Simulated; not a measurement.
# Hf5Te: a trial structure relaxed, part 2 of 4

Aim: relax a trial structure of Hf5Te and see where it ends.

DFT PBE, scalar-relativistic, plane waves, PAW. The steps go on from the part before.

### 3 Coarse relaxation

File input.yaml:

```yaml
crystal:
  lattice:
    - [0.0, 4.01434516, 4.01434516]
    - [4.01434516, 0.0, 4.01434516]
    - [4.01434516, 4.01434516, 0.0]
  atoms:
    - { symbol: Hf, position: [0.75, 0.75, 0.75] }
    - { symbol: Hf, position: [0.375, 0.375, 0.875] }
    - { symbol: Hf, position: [0.375, 0.875, 0.375] }
    - { symbol: Hf, position: [0.875, 0.375, 0.375] }
    - { symbol: Hf, position: [0.375, 0.375, 0.375] }
    - { symbol: Te, position: [0.0, 0.0, 0.0] }
basis:
  ecutwfc: 420
kpoints:
  mp_grid: { grid: [4, 4, 4] }
hamiltonian:
  xc: pbe
scf:
  occupations: { method: gaussian, width: 0.1 }
  lower_state_search: "off"
output:
  forces: true
  stress: true
  eigenvalues: true
relax:
  adjacent_minimum: "off"
  f_tol: 0.04
  max_steps: 70
  cell: { stress_tol: 0.4 }
```

The run is started by

```bash
> dft run input.yaml --threads 1 --pin off --max-ram 2560MiB --backend cpu --events-out ev --progress --plain --runs-dir out
```

Output:

```text
Warning: RAYON_NUM_THREADS=1 ignored (pool sized by the plan → 1); use --threads N
Engine: dft, x86_64-unknown-linux-gnu
Pseudopotentials: kind: paw
Pseudopotential: Hf, paw, valence charge 26, recommended cutoff 420 eV (normal), Hf.paw
Pseudopotential: Te, paw, valence charge 16, recommended cutoff 420 eV (normal), Te.paw
Functional definition: PBE
  parameter kappa = 0.804
  parameter beta = 0.06672455060314922
  exchange = pbe_x(kappa = kappa, mu = beta*pi^2/3)
  correlation = pbe_c(beta = beta)
Crystal: 6 atoms, lattice volume = 129.382 Å³
Basis set: ecut = 420 eV, 2565 PW (Γ), exchange–correlation on 80×80×80 points (8 copies of the dense FFT grid, shifted against one another)
Bands: 88, of which v1, the nominal top of the filled ones, is band 73 counted from 1 (72 counted from 0)
Symmetry: 24 space group operations
Space group: F-43m (ITA 216), of the structure as read, at distance tolerance 5.1e-5 Å
k-points: 8 of 64 (time reversal used)
Non-local potential: Hf, projectors of the file, l = 0: 3, l = 1: 2, l = 2: 2, l = 3: 3
Non-local potential: Te, projectors of the file, l = 0: 2, l = 1: 2, l = 2: 2, l = 3: 2
PAW form: soft (Blöchl's): semilocal exchange-correlation on the pseudo side does not see the compensation charge
PAW one-centre angular grid: Hf, 590 points (default); XC on 64 Gauss nodes
PAW one-centre angular grid: Te, 590 points (default); XC on 64 Gauss nodes
Initial density: superposition of atomic densities (neutral atoms: chi_scale 0, normalization atom), corrected by the library's trained network
Initial wavefunctions: pseudopotential atomic-orbital guess
Functional: x = pbe(κ = 0.804, μ = 0.2195149727645171), c = pbe(β = 0.06672455060314922)
SCF iter   1: F=—  HF=-85584.431541 eV  |F-HF|=—  |Δ(HF+E_count)|=         —  Δρ=6.33e-3  dr2=1.09e-1  ethr=1.77e-3  ⟨swp⟩=5.6  Hψ=2216  notcnv=0  defer=8
preconditioner: auto → Kerker (q_TF=auto, 2.784 Å⁻¹)  [metal: Δε(μ)=0.014 eV  Ē_g=16.911 eV  σ=0.100 eV  W_gap=0.08  n_scr=58 (ndim 8)  ℏωp=36.6 eV  f_vac=0.000  D(μ)=11.56/eV (n_scr^D=136)]
SCF iter   2: F=—  HF=-85584.416360 eV  |F-HF|=—  |Δ(HF+E_count)|=   1.52e-2  Δρ=3.84e-3  dr2=3.14e-2  ethr=7.47e-5  ⟨swp⟩=1.5  Hψ=835  notcnv=0  defer=8
SCF iter   3: F=—  HF=-85584.412997 eV  |F-HF|=—  |Δ(HF+E_count)|=   3.36e-3  Δρ=1.44e-3  dr2=4.38e-3  ethr=2.15e-5  ⟨swp⟩=2.0  Hψ=1027  notcnv=0  defer=8
SCF iter   4: F=—  HF=-85584.410349 eV  |F-HF|=—  |Δ(HF+E_count)|=   2.65e-3  Δρ=7.49e-4  dr2=1.25e-3  ethr=3.00e-6  ⟨swp⟩=2.2  Hψ=1245  notcnv=0  defer=8
SCF iter   5: F=—  HF=-85584.410106 eV  |F-HF|=—  |Δ(HF+E_count)|=   2.44e-4  Δρ=2.04e-4  dr2=4.93e-5  ethr=8.55e-7  ⟨swp⟩=2.0  Hψ=1035  notcnv=0  defer=8
SCF iter   6: F=—  HF=-85584.410165 eV  |F-HF|=—  |Δ(HF+E_count)|=   5.93e-5  Δρ=6.50e-5  dr2=4.11e-6  ethr=3.38e-8  ⟨swp⟩=2.1  Hψ=1237  notcnv=0  defer=8
SCF iter   7: F=—  HF=-85584.410162 eV  |F-HF|=—  |Δ(HF+E_count)|=   2.52e-6  Δρ=3.90e-5  dr2=1.76e-6  ethr=2.82e-9  ⟨swp⟩=2.1  Hψ=1249  notcnv=0  defer=8
SCF iter   8: F=—  HF=-85584.410162 eV  |F-HF|=—  |Δ(HF+E_count)|=   2.61e-7  Δρ=1.06e-5  dr2=1.79e-7  ethr=1.20e-9  ⟨swp⟩=2.0  Hψ=1234  notcnv=0  defer=8
SCF iter   9: F=-85584.410162 eV  HF=-85584.410162 eV  |F-HF|=1.59e-8  |Δ(HF+E_count)|=   3.29e-8  Δρ=2.91e-6  dr2=1.82e-8  ethr=6.85e-11  ⟨swp⟩=10.4  Hψ=3244  notcnv=0
SCF 1 converged in 9 iterations: F = -85584.410162 eV  dr2 = 1.82e-8
relax step   1: F+E_penalty+E_count = -85584.41016214 eV  Δ(F+E_penalty+E_count) = +0.000e0 eV  max|allowed force component| = 7.109e-1 eV/Å  Δτ_max = 0.0000 Å  P = +8.484 GPa  Ω = 129.382 Å³  (9 SCF iters, dr2 threshold 1.00e-7 eV, accepted)
Crystal: 6 atoms, lattice volume = 149.242 Å³
Basis set: ecut = 420 eV, 2891 PW (Γ), exchange–correlation on 80×80×80 points (8 copies of the dense FFT grid, shifted against one another)
Initial density: handed on by an earlier stage of this run
Initial wavefunctions: those handed on with the density
iter 1 solved again at ethr=1.84e-3 eV; its pass at ethr=3.10e-3 eV (dr2=2.69e0 eV) is discarded
SCF iter   1: F=—  HF=-85585.128968 eV  |F-HF|=—  |Δ(HF+E_count)|=         —  Δρ=2.26e-2  dr2=2.69e0  ethr=1.84e-3  ⟨swp⟩=1.4  Hψ=3827  notcnv=0
preconditioner: auto → Kerker (q_TF=auto, 2.718 Å⁻¹)  [metal: Δε(μ)=0.020 eV  Ē_g=16.752 eV  σ=0.100 eV  W_gap=0.11  n_scr=58 (ndim 8)  ℏωp=34.1 eV  f_vac=0.000  D(μ)=9.73/eV (n_scr^D=112)]
SCF iter   2: F=—  HF=-85584.716172 eV  |F-HF|=—  |Δ(HF+E_count)|=   4.13e-1  Δρ=1.43e-2  dr2=1.12e0  ethr=1.84e-3  ⟨swp⟩=2.0  Hψ=815  notcnv=0
SCF iter   3: F=—  HF=-85584.461639 eV  |F-HF|=—  |Δ(HF+E_count)|=   2.55e-1  Δρ=2.38e-3  dr2=1.17e-2  ethr=7.68e-4  ⟨swp⟩=3.0  Hψ=1012  notcnv=0  defer=61
SCF iter   4: F=—  HF=-85584.463534 eV  |F-HF|=—  |Δ(HF+E_count)|=   1.90e-3  Δρ=1.54e-3  dr2=5.88e-3  ethr=8.02e-6  ⟨swp⟩=2.0  Hψ=1229  notcnv=0  defer=61
SCF iter   5: F=—  HF=-85584.461930 eV  |F-HF|=—  |Δ(HF+E_count)|=   1.60e-3  Δρ=8.15e-4  dr2=2.06e-3  ethr=4.03e-6  ⟨swp⟩=2.0  Hψ=1228  notcnv=0  defer=61
SCF iter   6: F=—  HF=-85584.461516 eV  |F-HF|=—  |Δ(HF+E_count)|=   4.14e-4  Δρ=2.42e-4  dr2=1.50e-4  ethr=1.41e-6  ⟨swp⟩=2.0  Hψ=1028  notcnv=0  defer=61
SCF iter   7: F=—  HF=-85584.461517 eV  |F-HF|=—  |Δ(HF+E_count)|=   9.72e-7  Δρ=7.31e-5  dr2=9.45e-6  ethr=1.02e-7  ⟨swp⟩=2.0  Hψ=1285  notcnv=0  defer=61
SCF iter   8: F=—  HF=-85584.461517 eV  |F-HF|=—  |Δ(HF+E_count)|=   2.24e-7  Δρ=2.29e-5  dr2=7.42e-7  ethr=6.47e-9  ⟨swp⟩=2.0  Hψ=1154  notcnv=0  defer=61
SCF iter   9: F=-85584.461515 eV  HF=-85584.461516 eV  |F-HF|=5.18e-7  |Δ(HF+E_count)|=   9.19e-7  Δρ=1.17e-5  dr2=2.07e-7  ethr=4.11e-10  ⟨swp⟩=11.1  Hψ=3669  notcnv=0
SCF 2 converged in 9 iterations: F = -85584.461515 eV  dr2 = 2.07e-7
relax step   2: F+E_penalty+E_count = -85584.46151522 eV  Δ(F+E_penalty+E_count) = -5.135e-2 eV  max|allowed force component| = 1.046e0 eV/Å  Δτ_max = 0.1143 Å  P = -2.731 GPa  Ω = 149.242 Å³  energy of the carried Pulay correction = -5.086e-3 eV  (9 SCF iters, dr2 threshold 6.00e-7 eV, accepted)
Crystal: 6 atoms, lattice volume = 141.758 Å³
Basis set: ecut = 420 eV, 2733 PW (Γ), exchange–correlation on 80×80×80 points (8 copies of the dense FFT grid, shifted against one another)
iter 1 solved again at ethr=2.62e-4 eV; its pass at ethr=3.10e-3 eV (dr2=3.82e-1 eV) is discarded
SCF iter   1: F=—  HF=-85584.899795 eV  |F-HF|=—  |Δ(HF+E_count)|=         —  Δρ=9.25e-3  dr2=3.88e-1  ethr=2.62e-4  ⟨swp⟩=2.2  Hψ=3173  notcnv=0
preconditioner: auto → Kerker (q_TF=auto, 2.742 Å⁻¹)  [metal: Δε(μ)=0.014 eV  Ē_g=16.826 eV  σ=0.100 eV  W_gap=0.08  n_scr=58 (ndim 8)  ℏωp=35.0 eV  f_vac=0.000  D(μ)=9.68/eV (n_scr^D=112)]
SCF iter   2: F=—  HF=-85584.839056 eV  |F-HF|=—  |Δ(HF+E_count)|=   6.07e-2  Δρ=5.74e-3  dr2=1.57e-1  ethr=2.62e-4  ⟨swp⟩=1.8  Hψ=758  notcnv=0
SCF iter   3: F=—  HF=-85584.815916 eV  |F-HF|=—  |Δ(HF+E_count)|=   2.31e-2  Δρ=2.03e-3  dr2=5.32e-3  ethr=1.07e-4  ⟨swp⟩=2.0  Hψ=1224  notcnv=0
SCF iter   4: F=—  HF=-85584.798980 eV  |F-HF|=—  |Δ(HF+E_count)|=   1.69e-2  Δρ=7.04e-4  dr2=8.24e-4  ethr=3.65e-6  ⟨swp⟩=2.0  Hψ=1284  notcnv=0
SCF iter   5: F=—  HF=-85584.798393 eV  |F-HF|=—  |Δ(HF+E_count)|=   5.87e-4  Δρ=4.26e-4  dr2=3.23e-4  ethr=5.64e-7  ⟨swp⟩=2.9  Hψ=1328  notcnv=0
SCF iter   6: F=—  HF=-85584.798204 eV  |F-HF|=—  |Δ(HF+E_count)|=   1.89e-4  Δρ=1.97e-4  dr2=9.58e-5  ethr=2.22e-7  ⟨swp⟩=3.0  Hψ=1347  notcnv=0
SCF iter   7: F=—  HF=-85584.798138 eV  |F-HF|=—  |Δ(HF+E_count)|=   6.68e-5  Δρ=8.04e-5  dr2=1.06e-5  ethr=6.56e-8  ⟨swp⟩=2.0  Hψ=1284  notcnv=0
SCF iter   8: F=—  HF=-85584.798140 eV  |F-HF|=—  |Δ(HF+E_count)|=   2.08e-6  Δρ=2.37e-5  dr2=1.24e-6  ethr=7.28e-9  ⟨swp⟩=2.0  Hψ=1140  notcnv=0
SCF iter   9: F=-85584.798137 eV  HF=-85584.798137 eV  |F-HF|=4.43e-8  |Δ(HF+E_count)|=   2.80e-6  Δρ=5.14e-6  dr2=4.56e-8  ethr=4.11e-10  ⟨swp⟩=6.2  Hψ=3349  notcnv=0
SCF 3 converged in 9 iterations: F = -85584.798137 eV  dr2 = 4.56e-8
relax step   3: F+E_penalty+E_count = -85584.79813679 eV  Δ(F+E_penalty+E_count) = -3.366e-1 eV  max|allowed force component| = 2.057e-1 eV/Å  Δτ_max = 0.0580 Å  P = +0.002 GPa  Ω = 141.758 Å³  energy of the carried Pulay correction = -3.257e-3 eV  (9 SCF iters, dr2 threshold 6.00e-7 eV, accepted)
Crystal: 6 atoms, lattice volume = 141.113 Å³
iter 1 solved again at ethr=1.21e-5 eV; its pass at ethr=3.10e-3 eV (dr2=1.76e-2 eV) is discarded
SCF iter   1: F=—  HF=-85584.811376 eV  |F-HF|=—  |Δ(HF+E_count)|=         —  Δρ=1.93e-3  dr2=1.73e-2  ethr=1.21e-5  ⟨swp⟩=3.0  Hψ=2834  notcnv=0
preconditioner: auto → Kerker (q_TF=auto, 2.744 Å⁻¹)  [metal: Δε(μ)=0.002 eV  Ē_g=16.816 eV  σ=0.100 eV  W_gap=0.01  n_scr=58 (ndim 8)  ℏωp=35.1 eV  f_vac=0.000  D(μ)=9.83/eV (n_scr^D=112)]
SCF iter   2: F=—  HF=-85584.808804 eV  |F-HF|=—  |Δ(HF+E_count)|=   2.57e-3  Δρ=1.24e-3  dr2=7.51e-3  ethr=1.18e-5  ⟨swp⟩=1.6  Hψ=715  notcnv=0
SCF iter   3: F=—  HF=-85584.807290 eV  |F-HF|=—  |Δ(HF+E_count)|=   1.51e-3  Δρ=1.94e-4  dr2=1.69e-4  ethr=5.14e-6  ⟨swp⟩=2.0  Hψ=1122  notcnv=0
SCF iter   4: F=—  HF=-85584.807252 eV  |F-HF|=—  |Δ(HF+E_count)|=   3.85e-5  Δρ=7.29e-5  dr2=1.40e-5  ethr=1.16e-7  ⟨swp⟩=2.0  Hψ=1181  notcnv=0
SCF iter   5: F=—  HF=-85584.807247 eV  |F-HF|=—  |Δ(HF+E_count)|=   4.23e-6  Δρ=3.96e-5  dr2=3.40e-6  ethr=9.57e-9  ⟨swp⟩=2.0  Hψ=1188  notcnv=0
SCF iter   6: F=-85584.807247 eV  HF=-85584.807247 eV  |F-HF|=1.76e-7  |Δ(HF+E_count)|=   7.27e-7  Δρ=1.49e-5  dr2=3.96e-7  ethr=4.11e-10  ⟨swp⟩=4.8  Hψ=2977  notcnv=0
SCF 4 converged in 6 iterations: F = -85584.807247 eV  dr2 = 3.96e-7
relax step   4: F+E_penalty+E_count = -85584.80724658 eV  Δ(F+E_penalty+E_count) = -9.110e-3 eV  max|allowed force component| = 1.395e-2 eV/Å  Δτ_max = 0.0120 Å  P = +0.241 GPa  Ω = 141.113 Å³  energy of the carried Pulay correction = -3.094e-3 eV  (6 SCF iters, dr2 threshold 6.00e-7 eV, accepted)
Initial wavefunctions: pseudopotential atomic-orbital guess (no wavefunctions were taken with the density)
iter 1 solved again at ethr=1.59e-8 eV; its pass at ethr=3.10e-3 eV (dr2=2.32e-5 eV) is discarded
SCF iter   1: F=—  HF=-85584.810047 eV  |F-HF|=—  |Δ(HF+E_count)|=         —  Δρ=2.43e-4  dr2=5.28e-6  ethr=1.59e-8  ⟨swp⟩=4.1  Hψ=4758  notcnv=0
preconditioner: auto → Kerker (q_TF=auto, 2.744 Å⁻¹)  [metal: Δε(μ)=0.006 eV  Ē_g=16.817 eV  σ=0.100 eV  W_gap=0.03  n_scr=58 (ndim 8)  ℏωp=35.1 eV  f_vac=0.000  D(μ)=9.84/eV (n_scr^D=112)]
SCF iter   2: F=—  HF=-85584.810217 eV  |F-HF|=—  |Δ(HF+E_count)|=   1.71e-4  Δρ=1.27e-4  dr2=2.88e-6  ethr=3.61e-9  ⟨swp⟩=3.1  Hψ=1406  notcnv=0
SCF iter   3: F=—  HF=-85584.810255 eV  |F-HF|=—  |Δ(HF+E_count)|=   3.79e-5  Δρ=7.66e-5  dr2=8.53e-7  ethr=1.97e-9  ⟨swp⟩=2.0  Hψ=1090  notcnv=0
SCF iter   4: F=—  HF=-85584.810277 eV  |F-HF|=—  |Δ(HF+E_count)|=   2.15e-5  Δρ=1.22e-5  dr2=5.35e-8  ethr=5.84e-10  ⟨swp⟩=2.0  Hψ=1204  notcnv=0
SCF iter   5: F=—  HF=-85584.810277 eV  |F-HF|=—  |Δ(HF+E_count)|=   4.55e-7  Δρ=2.31e-6  dr2=9.87e-9  ethr=3.67e-11  ⟨swp⟩=2.0  Hψ=1113  notcnv=0
SCF iter   6: F=-85584.810277 eV  HF=-85584.810277 eV  |F-HF|=5.06e-9  |Δ(HF+E_count)|=  8.29e-10  Δρ=1.29e-6  dr2=3.80e-9  ethr=2.63e-12  ⟨swp⟩=6.1  Hψ=3086  notcnv=0
SCF 5 converged in 6 iterations: F = -85584.810277 eV  dr2 = 3.80e-9
relax step   5: F+E_penalty+E_count = -85584.81027736 eV  Δ(F+E_penalty+E_count) = -3.031e-3 eV  max|allowed force component| = 1.276e-2 eV/Å  Δτ_max = 0.0000 Å  P = +0.234 GPa  Ω = 141.113 Å³  stress off target by 2.34e-1 GPa  SCF on the basis re-selected at this cell (its energy is not comparable with the rows above)  (6 SCF iters)
basis re-selected at this cell: Δ(F+E_penalty+E_count) = -3.031e-3 eV, ΔP = -0.007 GPa vs the last step (what re-selecting the basis moved, of the pressure what is left beyond the Pulay correction that the steps carried, after the strain that the cell walked since its last selection, with what the two solves' SCF thresholds leave and, on support functions, any second-order correction that the steps lacked; it is no measure of the basis error at this ecutwfc). This SCF's stress stands 2.34e-1 GPa from its target on what of the cell is left free (relax.cell.stress_tol is 4.00e-1 GPa) and its largest allowed force component is 1.28e-2 eV/Å (relax.f_tol is 4.00e-2 eV/Å): within both
SCF converged after 6 iterations
Free energy (F): -85584.810277 eV
Harris-Foulkes:  -85584.810277 eV  (|F-HF|=5.06e-9)
Internal energy: -85584.761092 eV  (E = F + TS)
E sigma→0 (E₀):  -85584.785685 eV
Entropy (-TS):   -0.049186 eV (-8.198 meV/atom)
Fermi energy:    18.063775 eV
--- Per-component energies (eV) ---
  E_band       = -160.811422
  E_kinetic    = 2309.912774
  E_local      = -28579.939647  (includes V_loc(G=0)·N_el)
  E_nonlocal   = -6531.959170
  E_hartree    = 13675.745664
  E_xc         = -1626.561302
  E_vxc        = -1437.582603  (∫ρ·V_xc dr)
  E_paw        = -39302.355499  (= ΣΔE_a)
  E_vpaw       = 6727.266899  (= ΣTr[D̂ρ^β])
  E_aug_tail   = -0.000181  (compensation charges beyond the density's cutoff)
  E_ewald      = -25529.603731
  E_smearing   = -0.049186  (= −TS)
  E_closure    = 0.000000  (closes the sum)
  Σ components = -85584.810277   (vs F -85584.810277, Δ=0.00e0)
--- Forces (eV/Å), atoms counted from 1 ---
  atom   1  Hf    -0.00000000    -0.00000000    -0.00000000
  atom   2  Hf     0.01275839     0.01275839    -0.01275839
  atom   3  Hf     0.01275839    -0.01275839     0.01275839
  atom   4  Hf    -0.01275839     0.01275839     0.01275839
  atom   5  Hf    -0.01275839    -0.01275839    -0.01275839
  atom   6  Te    -0.00000000    -0.00000000    -0.00000000
  max |Σ_I F_I| component: 2.20e-17 eV/Å
--- Stress (GPa, compression-positive) ---
        0.234382       0.000000       0.000000
        0.000000       0.234382       0.000000
       -0.000000       0.000000       0.234382
  P = ⅓ Tr σ = 0.2344 GPa (2.344 kbar)
--- Band table (eV; the first three rows and the last of 8) ---
  k-point 0: bands = ["-44.1675", "-43.5447", "-43.4248", "-43.4248", "-43.4248", "-19.6938", "-19.6938", "-19.6927", "-19.6927", "-19.6927", "-13.1143", "-12.7979", "-12.7979", "-12.7979", "-12.5215", "-12.5215", "-12.5215", "-12.3912", "-12.3912", "-11.8919", "-11.8919", "-11.8919", "-11.6406", "-11.6406", "-11.6406", "5.8183", "5.8526", "5.8526", "5.8526", "5.8602", "5.8602", "5.8602", "5.9607", "6.4958", "6.5068", "6.5068", "6.5068", "6.5119", "6.5119", "6.5291", "6.5291", "6.5291", "6.5299", "6.5299", "6.5299", "6.5469", "6.5579", "6.5579", "6.5579", "6.5614", "6.5866", "6.5866", "6.5954", "6.5954", "6.5954", "6.6046", "6.6046", "6.6046", "6.6325", "6.6325", "6.6325", "12.5961", "13.7340", "13.7340", "13.7340", "15.2552", "15.5624", "15.5624", "15.5624", "17.5376", "17.5376", "17.7909", "17.7909", "17.7909", "18.6479", "18.6479", "20.7216", "20.7216", "20.7216", "21.0237", "21.9762", "21.9762", "22.1497", "22.1497", "22.1497", "22.4726", "22.4726", "22.4726"]
  k-point 1: bands = ["-44.1675", "-43.5335", "-43.4362", "-43.4248", "-43.4248", "-19.6938", "-19.6938", "-19.6927", "-19.6927", "-19.6927", "-13.0071", "-12.7941", "-12.7941", "-12.7775", "-12.4973", "-12.4849", "-12.4849", "-12.3494", "-12.3494", "-11.9622", "-11.9622", "-11.8918", "-11.8221", "-11.6606", "-11.6606", "5.8324", "5.8525", "5.8525", "5.8526", "5.8595", "5.8604", "5.8604", "6.0567", "6.5027", "6.5104", "6.5140", "6.5140", "6.5173", "6.5173", "6.5269", "6.5302", "6.5302", "6.5341", "6.5355", "6.5355", "6.5414", "6.5577", "6.5577", "6.5586", "6.5610", "6.5798", "6.5798", "6.5908", "6.5908", "6.5912", "6.5941", "6.6043", "6.6043", "6.6170", "6.6170", "6.6325", "12.2113", "13.8507", "13.8507", "14.1617", "15.3786", "15.8227", "15.8227", "16.6177", "17.4058", "17.4669", "17.4669", "17.8141", "17.8141", "18.7428", "18.7428", "19.7515", "20.2264", "20.6917", "20.6917", "21.3145", "21.3145", "21.7263", "21.7772", "21.7772", "21.9570", "22.6920", "22.6920"]
  k-point 2: bands = ["-44.1674", "-43.5188", "-43.4512", "-43.4248", "-43.4248", "-19.6937", "-19.6937", "-19.6927", "-19.6927", "-19.6927", "-12.8997", "-12.7928", "-12.7928", "-12.7502", "-12.4536", "-12.4536", "-12.3646", "-12.2382", "-12.2382", "-12.1190", "-12.0991", "-12.0991", "-11.8917", "-11.6754", "-11.6754", "5.8389", "5.8524", "5.8524", "5.8526", "5.8590", "5.8606", "5.8606", "6.1614", "6.5053", "6.5171", "6.5171", "6.5231", "6.5233", "6.5255", "6.5255", "6.5332", "6.5365", "6.5365", "6.5403", "6.5494", "6.5494", "6.5539", "6.5554", "6.5554", "6.5630", "6.5654", "6.5654", "6.5762", "6.5868", "6.5868", "6.5927", "6.5975", "6.5975", "6.6048", "6.6048", "6.6325", "12.0199", "13.9648", "13.9648", "14.3637", "15.8104", "16.1343", "16.1343", "17.1247", "17.3647", "17.3647", "18.0826", "18.1241", "18.1241", "18.5414", "18.5472", "18.5472", "19.1788", "20.5470", "20.5470", "20.7744", "20.7744", "21.7869", "21.8031", "21.8193", "21.8193", "22.3322", "22.3322"]
  k-point 7: bands = ["-44.1674", "-43.5031", "-43.4671", "-43.4248", "-43.4248", "-19.6937", "-19.6937", "-19.6927", "-19.6927", "-19.6927", "-12.7867", "-12.7860", "-12.7680", "-12.6840", "-12.5205", "-12.4251", "-12.3684", "-12.2681", "-12.2417", "-12.1289", "-12.1123", "-11.9887", "-11.9813", "-11.7588", "-11.7551", "5.8423", "5.8523", "5.8524", "5.8526", "5.8576", "5.8607", "5.8608", "6.2133", "6.5221", "6.5236", "6.5247", "6.5281", "6.5288", "6.5311", "6.5324", "6.5337", "6.5343", "6.5413", "6.5423", "6.5428", "6.5472", "6.5484", "6.5512", "6.5538", "6.5618", "6.5626", "6.5697", "6.5710", "6.5716", "6.5868", "6.5872", "6.5875", "6.6037", "6.6038", "6.6058", "6.6064", "12.8734", "13.1557", "13.3426", "15.4319", "15.8137", "16.0725", "16.6086", "17.2056", "17.3040", "17.4873", "17.4884", "17.6403", "18.3807", "18.5486", "18.7397", "19.0200", "19.5716", "19.6161", "19.8265", "20.4806", "20.7820", "21.4306", "21.9365", "22.0306", "22.1073", "22.4716", "22.6015"]
--- Relaxed structure (4 steps of the walk, 4 accepted, 1 SCFs on fresh bases) ---
  F+E_penalty+E_count = -85584.81027736 eV   max|allowed force component| = 1.276e-2 eV/Å   (the final SCF, on the basis selected at the relaxed cell)
  cell:  # Å, volume = 141.1129 Å³
    - [-5.362879064622609e-33, 4.1321765885411805, 4.1321765885411805]
    - [4.1321765885411805, 5.1208488930600686e-33, 4.1321765885411805]
    - [4.1321765885411805, 4.1321765885411805, 9.29905396003445e-34]
  atoms:
    - { symbol: Hf, position: [0.7500000000000001, 0.7500000000000001, 0.7500000000000001] }
    - { symbol: Hf, position: [0.37817982577261244, 0.37817982577261244, 0.8654605226821633] }
    - { symbol: Hf, position: [0.37817982577261244, 0.8654605226821633, 0.37817982577261255] }
    - { symbol: Hf, position: [0.8654605226821633, 0.37817982577261244, 0.37817982577261255] }
    - { symbol: Hf, position: [0.37817982577261244, 0.37817982577261244, 0.37817982577261244] }
    - { symbol: Te, position: [-3.2409834110592676e-19, 9.362840965282327e-19, -1.2603824376341586e-18] }
```

It took 52 s on 1 thread of Intel Xeon at 2.70GHz, shared host; peak memory 0.46 GiB.

Step by step:

```csv
step,energy from step 1 (eV/cell),largest force component (eV/Å),pressure (GPa),volume (Å³)
1,0.0000,0.7109,8.48,129.38
2,-0.0514,1.0456,-2.73,149.24
3,-0.3880,0.2057,0.00,141.76
4,-0.3971,0.0139,0.24,141.11
5,-0.4001,0.0128,0.23,141.11
```

Step 1 is the start. Step 5 repeats the geometry before it on a plane-wave basis chosen anew for that cell, so its energy need not be comparable with the rows above.

Lengths and angles in the start's conventional setting:

|  | before | after | change |
| --- | --- | --- | --- |
| a (Å) | 8.029 | 8.264 | +2.9 % |
| b (Å) | 8.029 | 8.264 | +2.9 % |
| c (Å) | 8.029 | 8.264 | +2.9 % |
| volume (Å³/atom) | 21.56 | 23.52 | +9.1 % |
| shortest distance (Å) | 2.839 | 2.848 | +0.3 % |
| space group (0.01 Å) | F-43m | F-43m | same |

Forces and stress were held to the start's 24 operations: a distortion of lower symmetry was not tested.

(Continued in part 3 of 4.)
